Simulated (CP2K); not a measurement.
# CH8B2N− (SMILES B[BH2-]NC): PM3

What is the energy difference between two shapes of CH8B2N− at PM3? 

The results are computed with CP2K 2026.2.

3 further runs of the same task are left out: 3 set aside as unsound or not needed.

## Step 1: The molecule

The species is CH8B2N− (12 atoms), meant as a singlet with charge -1. As SMILES, `B[BH2-]NC`. The coordinates come from a GFN2-xTB relaxation. This is one conformer, not always the lowest.

Bond lengths: B1–B2 1.667 Å, B2–N3 1.572 Å, N3–C4 1.431 Å, B1–H5 1.198 Å, B1–H6 1.200 Å, B2–H7 1.227 Å, B2–H8 1.272 Å, N3–H9 1.018 Å, C4–H10 1.093 Å, C4–H11 1.116 Å, C4–H12 1.107 Å. Some angles: B1–B2–N3 116.4°, B2–N3–C4 114.8°, B1–B2–H7 118.5°, B1–B2–H8 98.8°, N3–B2–H7 107.3°, N3–B2–H8 109.0°, B2–B1–H5 122.7°, B2–B1–H6 125.3°, B2–N3–H9 109.2°, C4–N3–H9 108.7°.

## Step 2: Energy and gradient at PM3

Contents of qs.inp:

```
&GLOBAL
    PROJECT_NAME qs
    RUN_TYPE ENERGY_FORCE
    PRINT_LEVEL MEDIUM
&END

&FORCE_EVAL
    METHOD QUICKSTEP
    &DFT
        CHARGE -1
        &QS
            METHOD PM3
            EPS_DEFAULT 1.0E-10
            &SE
                &COULOMB
                    CUTOFF [angstrom] 50
                    RC_RANGE [angstrom] 0
                &END
                &EXCHANGE
                    CUTOFF [angstrom] 50
                    RC_RANGE [angstrom] 0
                &END
            &END
        &END
        &POISSON
            PERIODIC NONE
            POISSON_SOLVER ANALYTIC
        &END
        &SCF
            SCF_GUESS ATOMIC
            EPS_SCF 1.0E-07
            MAX_SCF 150
            &DIAGONALIZATION
                ALGORITHM STANDARD
            &END
            &MIXING
                METHOD DIRECT_P_MIXING
                ALPHA 0.4
            &END
        &END
        &PRINT
            &MOMENTS
                PERIODIC F
                REFERENCE COM
                MAX_MOMENT 1
            &END
            &MO ON
                ENERGIES T
                OCCUPATION_NUMBERS T
                NDIGITS 6
                &EACH
                    QS_SCF 0
                &END
                ADD_LAST NUMERIC
            &END
            &HIRSHFELD OFF
            &END
        &END
    &END
    &SUBSYS
        &CELL
            ABC 13.8 14.6 12.9
            PERIODIC NONE
        &END
        &COORD
            B     -1.372400     1.693030     0.006090
            B     -0.279130     0.543230    -0.506210
            N      0.596480    -0.135630     0.608910
            C      1.219960    -1.363670     0.218760
            H     -1.938620     2.430530    -0.749680
            H     -1.853260     1.751450     1.103560
            H      0.469590     0.821810    -1.437950
            H     -1.098030    -0.312890    -0.968420
            H      0.018310    -0.308810     1.428120
            H      1.858490    -1.166260    -0.646150
            H      0.520650    -2.179810    -0.082020
            H      1.857960    -1.772990     1.025000
        &END
        &TOPOLOGY
            &CENTER_COORDINATES
            &END
        &END
    &END
    &PRINT
        &FORCES ON
        &END
    &END
&END
```

Started as:

```
$ OMP_NUM_THREADS=1 cp2k.psmp -i qs.inp > qs.out 2>&1
```

The log of the run:

```text
CP2K| version string:                                       CP2K version 2026.2
[...]
 GLOBAL| Method name                                                        CP2K
[...]
 GLOBAL| Run type                                                   ENERGY_FORCE
[...]
                             - Atoms:                                         12
[...]
                             - Spherical basis functions:                     24
[...]
 Number of electrons:                                                         24
[...]
     1 P_Mix/Diag. 0.40E+00    0.0     0.69694790       -13.1082568064 -1.31E+01
[...]
    41 DIIS/Diag.  0.83E-07    0.0     0.00000010       -19.1333855689 -4.26E-14
  *** SCF run converged in    41 steps ***
  Core-core repulsion energy [eV]:                           1333.16842767860749
  Core Hamiltonian energy [eV]:                              -775.49846148280051
  Two-electron integral energy [eV]:                        -2156.63173077542024
  Electronic energy [eV]:                                   -1853.81432687051051
  Total energy [eV]:                                         -520.64589919190303
  Atomic reference energy [eV]:                               519.80442907584677
  Heat of formation [kcal/mol]:                               -19.40476339786537
[...]
 SE_DIPOLE| Moment [Debye]         -1.46512297       2.82045939      -1.64238201
 SE_DIPOLE| Derivative [a.u.]       0.00000000       0.00000000       0.00000000
 ENERGY| Total FORCE_EVAL ( QS ) energy [hartree]            -19.133385568939328
 FORCES| Atomic forces [hartree/bohr]
 FORCES|   Atom     x               y               z               |f|
 FORCES|      1  4.39729283E-03 -1.33745372E-02 -5.96443621E-03   1.52901579E-02
 FORCES|      2 -1.21129780E-02 -2.06656461E-02  3.35791892E-03   2.41881951E-02
 FORCES|      3 -1.25336510E-02  3.00475555E-02  2.28102169E-02   3.97524087E-02
 FORCES|      4 -1.74959334E-04 -2.12831497E-02 -8.96054188E-03   2.30931675E-02
 FORCES|      5  6.64162298E-03 -1.80791833E-03 -1.07708671E-03   6.96705392E-03
 FORCES|      6  7.25244551E-03 -2.41616445E-03 -1.51206853E-03   7.79244299E-03
 FORCES|      7 -9.91562867E-03  4.52689264E-03  5.03996607E-03   1.20089011E-02
 FORCES|      8  8.84055684E-03  1.74364183E-02  2.84059804E-03   1.97548254E-02
 FORCES|      9  3.31047695E-03  2.45913199E-03 -1.48411962E-02   1.54034962E-02
 FORCES|     10  2.45859564E-03  1.53822719E-04 -2.57837501E-03   3.56600220E-03
 FORCES|     11  3.97404378E-03  3.40393839E-03  2.10109269E-03   5.63865330E-03
 FORCES|     12 -2.13781755E-03  1.51965627E-03 -1.21608798E-03   2.89110516E-03
 FORCES| Sum     4.44089210E-16  2.49800181E-16 -1.04083409E-17
[...]
```

It took 1.1 s on 1 thread of AMD EPYC 7R43 (Zen 3), shared host; peak memory 0.18 GiB.

## Step 3: The distorted shape at the same level

Contents of molecule.inp:

```
&GLOBAL
    PROJECT_NAME molecule
    RUN_TYPE ENERGY_FORCE
    PRINT_LEVEL MEDIUM
&END
&FORCE_EVAL
    METHOD QS
    &DFT
        CHARGE -1
        MULTIPLICITY 1
        &QS
            METHOD PM3
            EPS_DEFAULT 1.0E-10
            &SE
                &COULOMB
                    CUTOFF [angstrom] 50
                    RC_RANGE [angstrom] 0
                &END
                &EXCHANGE
                    CUTOFF [angstrom] 50
                    RC_RANGE [angstrom] 0
                &END
            &END
        &END
        &POISSON
            PERIODIC NONE
            POISSON_SOLVER ANALYTIC
        &END
        &SCF
            SCF_GUESS ATOMIC
            EPS_SCF 1.0E-07
            MAX_SCF 150
            &DIAGONALIZATION
                ALGORITHM STANDARD
            &END
            &MIXING
                METHOD DIRECT_P_MIXING
                ALPHA 0.4
            &END
        &END
        &PRINT
            &MOMENTS
                PERIODIC F
                REFERENCE COM
                MAX_MOMENT 1
            &END
            &MO ON
                ENERGIES T
                OCCUPATION_NUMBERS T
                NDIGITS 6
                &EACH
                    QS_SCF 0
                &END
                ADD_LAST NUMERIC
            &END
            &HIRSHFELD OFF
            &END
        &END
    &END
    &SUBSYS
        &CELL
            ABC [angstrom] 13.8 14.6 12.9
            PERIODIC NONE
        &END
        &COORD
            B     -1.408799     1.662390     0.072368
            B     -0.294607     0.556000    -0.483386
            N      0.619334    -0.130403     0.604498
            C      1.230941    -1.323090     0.245128
            H     -1.936330     2.445035    -0.742037
            H     -1.834210     1.755753     1.131868
            H      0.449806     0.821544    -1.447760
            H     -1.104473    -0.276433    -0.973896
            H      0.025728    -0.271876     1.434876
            H      1.872183    -1.145657    -0.638108
            H      0.508265    -2.137516    -0.100775
            H      1.853912    -1.772518     1.035976
        &END
        &TOPOLOGY
            &CENTER_COORDINATES
            &END
        &END
    &END
    &PRINT
        &FORCES ON
        &END
    &END
&END
```

Started as:

```
$ OMP_NUM_THREADS=1 cp2k.psmp molecule.inp > molecule.out
```

The log of the run:

```text
CP2K| version string:                                       CP2K version 2026.2
[...]
 GLOBAL| Method name                                                        CP2K
[...]
 GLOBAL| Run type                                                   ENERGY_FORCE
[...]
                             - Atoms:                                         12
[...]
                             - Spherical basis functions:                     24
[...]
 Number of electrons:                                                         24
[...]
     1 P_Mix/Diag. 0.40E+00    0.0     0.69400659       -13.0936203509 -1.31E+01
[...]
    31 DIIS/Diag.  0.95E-07    0.0     0.00000009       -19.1267663002 -6.75E-14
  *** SCF run converged in    31 steps ***
  Core-core repulsion energy [eV]:                           1336.33810397765660
  Core Hamiltonian energy [eV]:                              -775.52323749277241
  Two-electron integral energy [eV]:                        -2162.56129242991665
  Electronic energy [eV]:                                   -1856.80388370773085
  Total energy [eV]:                                         -520.46577973007413
  Atomic reference energy [eV]:                               519.80442907584677
  Heat of formation [kcal/mol]:                               -15.25110960381118
[...]
 SE_DIPOLE| Moment [Debye]         -1.40449682       2.90234331      -1.75694415
 SE_DIPOLE| Derivative [a.u.]       0.00000000       0.00000000       0.00000000
 ENERGY| Total FORCE_EVAL ( QS ) energy [hartree]            -19.126766300225309
 FORCES| Atomic forces [hartree/bohr]
 FORCES|   Atom     x               y               z               |f|
 FORCES|      1  1.19137987E-02  6.74114561E-04 -4.68681389E-02   4.83633691E-02
 FORCES|      2 -3.86194813E-03 -2.09774474E-02 -1.69554497E-03   2.13972619E-02
 FORCES|      3 -3.62445701E-02  6.40460841E-02  4.09397542E-02   8.42118354E-02
 FORCES|      4  6.29292963E-03 -6.05041156E-02 -3.55700658E-02   7.04668614E-02
 FORCES|      5  1.16715507E-02 -1.36141019E-02  1.17319642E-02   2.14291356E-02
 FORCES|      6 -4.32083922E-03 -1.85639014E-03  2.44705439E-02   2.49183337E-02
 FORCES|      7 -1.41198577E-02  4.49793665E-03  1.03360266E-02   1.80675195E-02
 FORCES|      8  7.46028007E-03  1.48157346E-02  3.87326270E-03   1.70341990E-02
 FORCES|      9  1.01855704E-02  1.64124223E-03 -1.96738645E-02   2.22148703E-02
 FORCES|     10  2.42457543E-04 -5.05566208E-05  4.01514431E-03   4.02277584E-03
 FORCES|     11  1.22029221E-02  8.95920876E-03  7.27063219E-03   1.67940711E-02
 FORCES|     12 -1.42229400E-03  2.36829065E-03  1.17028604E-03   3.00021503E-03
 FORCES| Sum    -5.27355937E-16 -2.98372438E-16 -4.99600361E-16
[...]
```

Wall time 1.1 s (1 thread of AMD EPYC 7R43 (Zen 3), shared host); peak memory 0.18 GiB.

## Step 4: Summary of results

At PM3:

```
                                                  quantity           value
                                 first shape: total energy    -19.13339 Eh
                                  first shape: HOMO energy        -3.01 eV
    first shape: heat of formation at this unrelaxed shape  -19.4 kcal/mol
                     first shape: largest force on an atom      2.044 eV/Å
                             distorted shape: total energy    -19.12677 Eh
                              distorted shape: HOMO energy        -3.00 eV
distorted shape: heat of formation at this unrelaxed shape  -15.3 kcal/mol
                 distorted shape: largest force on an atom      4.330 eV/Å
                    energy change with the atoms displaced        0.180 eV
```

In words: With the atoms displaced the energy rises by 0.18 eV (17.4 kJ/mol). The first shape isn't relaxed at this level, so the change isn't measured from a minimum. The largest force (first shape) is 2.04 eV/Å: the shape isn't a stationary point for this species at this level.
